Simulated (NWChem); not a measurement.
Molecule: C2HF3; SMILES FC(F)=CF

Computed with NWChem. Pople sets run with spherical d functions. Geometry: optimised at PBE0/def2-SVP. B3LYP is NWChem's, with the RPA form of VWN correlation.

Problem. Taking B3LYP/aug-cc-pVTZ as the yardstick, which of these has the fewest basis functions while keeping “dipole (D)” within 0.2 D of it: B3LYP/6-311++G**; B3LYP/3-21G; B3LYP/def2-SVP; B3LYP/6-31+G*; B3LYP/6-31G*; B3LYP/def2-TZVP; B3LYP/STO-3G; B3LYP/def2-SVPD?

Solution. B3LYP/3-21G.
```json
[
 {"level": "B3LYP/STO-3G", "basis functions": "26", "dipole (D)": "0.47"},
 {"level": "B3LYP/3-21G", "basis functions": "47", "dipole (D)": "1.14"},
 {"level": "B3LYP/6-31G*", "basis functions": "72", "dipole (D)": "1.08"},
 {"level": "B3LYP/def2-SVP", "basis functions": "75", "dipole (D)": "1.15"},
 {"level": "B3LYP/6-31+G*", "basis functions": "92", "dipole (D)": "1.33"},
 {"level": "B3LYP/def2-SVPD", "basis functions": "117", "dipole (D)": "1.26"},
 {"level": "B3LYP/6-311++G**", "basis functions": "117", "dipole (D)": "1.34"},
 {"level": "B3LYP/def2-TZVP", "basis functions": "161", "dipole (D)": "1.20"},
 {"level": "B3LYP/aug-cc-pVTZ", "basis functions": "253", "dipole (D)": "1.21"}
]
```

The yardstick is one finite set, not the basis-set limit.
